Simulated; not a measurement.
# NaCd: the cost of one run

Method: DFT PBE, scalar-relativistic, plane waves, PAW.

1 further run of the same task is left out (it didn't finish).

## (1) Starting point

The structure is hexagonal, space group P6_3mc (No. 186). The conventional cell has a = 4.135 Å, b = 4.135 Å, c = 6.622 Å, α = 90.00°, β = 90.00°, γ = 120.00°. Around Na (site symmetry 3m) lie 4 Cd at 2.51 to 2.53 Å. Around Cd (site symmetry 3m) lie 4 Na at 2.51 to 2.53 Å.

Structure file:

```cif
data_structure
_symmetry_space_group_name_H-M 'P 1'
_symmetry_Int_Tables_number 1
_cell_length_a 4.1349
_cell_length_b 4.1349
_cell_length_c 6.6219
_cell_angle_alpha 90.000
_cell_angle_beta 90.000
_cell_angle_gamma 120.000
_cell_volume 98.05
loop_
_atom_site_label
_atom_site_type_symbol
_atom_site_fract_x
_atom_site_fract_y
_atom_site_fract_z
_atom_site_occupancy
Na1 Na 0.33333 0.66667 0.00000 1
Na2 Na 0.66667 0.33333 0.50000 1
Cd1 Cd 0.33333 0.66667 0.38210 1
Cd2 Cd 0.66667 0.33333 0.88210 1
```

This is candidate A: wurtzite type (P6_3mc, No. 186).

(A quick probe on a coarse mesh, which set the mesh and smearing, is not shown.)

## (3) A loose first relaxation (candidate A)

Input file input.yaml:

```yaml
crystal:
  lattice:
    - [4.1349150748, 0.0, 0.0]
    - [-2.0674575373, 3.5809414972, 0.0]
    - [0.0, 0.0, 6.6219238987]
  atoms:
    - { symbol: Na, position: [0.3333333333, 0.6666666667, 0.0] }
    - { symbol: Na, position: [0.6666666667, 0.3333333333, 0.5] }
    - { symbol: Cd, position: [0.3333333333, 0.6666666667, 0.3821] }
    - { symbol: Cd, position: [0.6666666667, 0.3333333333, 0.8821] }
basis:
  ecutwfc: 420
kpoints:
  mp_grid: { grid: [6, 6, 4] }
hamiltonian:
  xc: pbe
scf:
  occupations: { method: gaussian, width: 0.1 }
  lower_state_search: "off"
output:
  forces: true
  stress: true
  eigenvalues: true
relax:
  adjacent_minimum: "off"
  f_tol: 0.04
  max_steps: 70
  cell: { stress_tol: 0.4 }
```

The run is started by

```bash
$ dft run input.yaml --threads 1 --pin off --max-ram 2560MiB --backend cpu --events-out ev --progress --plain --runs-dir out
```

Q: Estimate wall time and peak memory on 1 thread of Intel Xeon 6975P-C (Granite Rapids), shared host.

About 52 s, with a peak of 0.45 GiB.
